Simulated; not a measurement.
Debugging an atomisation energy of ClFH3NSn, SMILES [NH2][SnH]([F])[Cl] (the DFT code, driven from Python).

The script, `tae_clfh3nsn.py`:
```python
from collections import Counter

import dft as az


def energy_of(molecule, charge=0, unpaired=0):
    calc = molecule.calculation().basis(gaussian="def2-SVPD").functional("PBE")
    if charge:
        calc = calc.charge(charge)
    if unpaired:
        calc = calc.spin("collinear", total=unpaired)
    return calc.run().report["free_energy_ev"]

geometry_ang = [
    ("N", (-0.4394, 1.2606, 0.0516)),
    ("Sn", (0.5201, -0.4907, -0.0316)),
    ("F", (1.4091, -0.6447, -1.7495)),
    ("Cl", (-0.9358, -2.2485, 0.1997)),
    ("H", (-1.0058, 1.313, 0.9278)),
    ("H", (-1.2059, 1.2898, -0.7194)),
    ("H", (-0.1394, 1.2606, 0.0516)),
]
system = az.Crystal.molecule()
for symbol, xyz in geometry_ang:
    system = system.atom(symbol, xyz)

unpaired = {"N": 3, "Sn": 2, "F": 1, "Cl": 1, "H": 1}
counts = Counter(site.symbol for site in system.cartesian_sites)
atom_energy = {s: energy_of(az.Crystal.molecule().atom(s, (0, 0, 0)), 0, unpaired[s]) for s in counts}
whole = energy_of(system, 0, 0)
for s, e in atom_energy.items():
    print(f"{s:2s} x{counts[s]}  {e:14.5f} eV")
print(f"ClFH3NSn: {whole:.5f} eV")
split = sum(counts[s] * e for s, e in atom_energy.items()) - whole
print(f"atomisation energy (no zero-point term): {96.485332 * split:.1f} kJ/mol, {split / sum(counts.values()):.3f} eV an atom")
```

```console
$ python tae_clfh3nsn.py
N  x1     -1482.14294 eV
Sn x1     -5829.88663 eV
F  x1     -2709.00056 eV
Cl x1    -12511.98027 eV
H  x3       -13.56840 eV
ClFH3NSn: -22494.25012 eV
atomisation energy (no zero-point term): -7667.3 kJ/mol, -11.352 eV an atom
```

The script ran to its end, but the result can't be trusted. Why?

The fault: two atoms almost overlap. The correction:

```diff
--- before
+++ after
@@ -20,3 +20,3 @@
     ("H", (-1.2059, 1.2898, -0.7194)),
-    ("H", (-0.1394, 1.2606, 0.0516)),
+    ("H", (1.7189, -0.5475, 1.2756)),
 ]
```

After the fix:

```console
$ python tae_clfh3nsn.py
N  x1     -1482.14294 eV
Sn x1     -5829.88663 eV
F  x1     -2709.00056 eV
Cl x1    -12511.98027 eV
H  x3       -13.56840 eV
ClFH3NSn: -22595.32676 eV
atomisation energy (no zero-point term): 2085.2 kJ/mol, 3.087 eV an atom
```

What to keep in mind:
- Total energies depend on the basis set; only differences at equal settings carry meaning.
- The geometry is a force-field or estimated start, not a minimum of this method, and the basis set is short of its limit. All parts are taken at fixed geometry, without zero-point energy.
- def2 sets replace the cores of elements past krypton by effective core potentials.
- This functional overbinds, so such energies come out a few per cent too high (LDA far more).
- The spin-orbit lowering of heavy atoms is left out.
- It ran for 2.9 s on 1 thread of Intel(R) Xeon(R) 6975P-C (Granite Rapids), with other jobs on the host, peak memory 0.23 GiB.
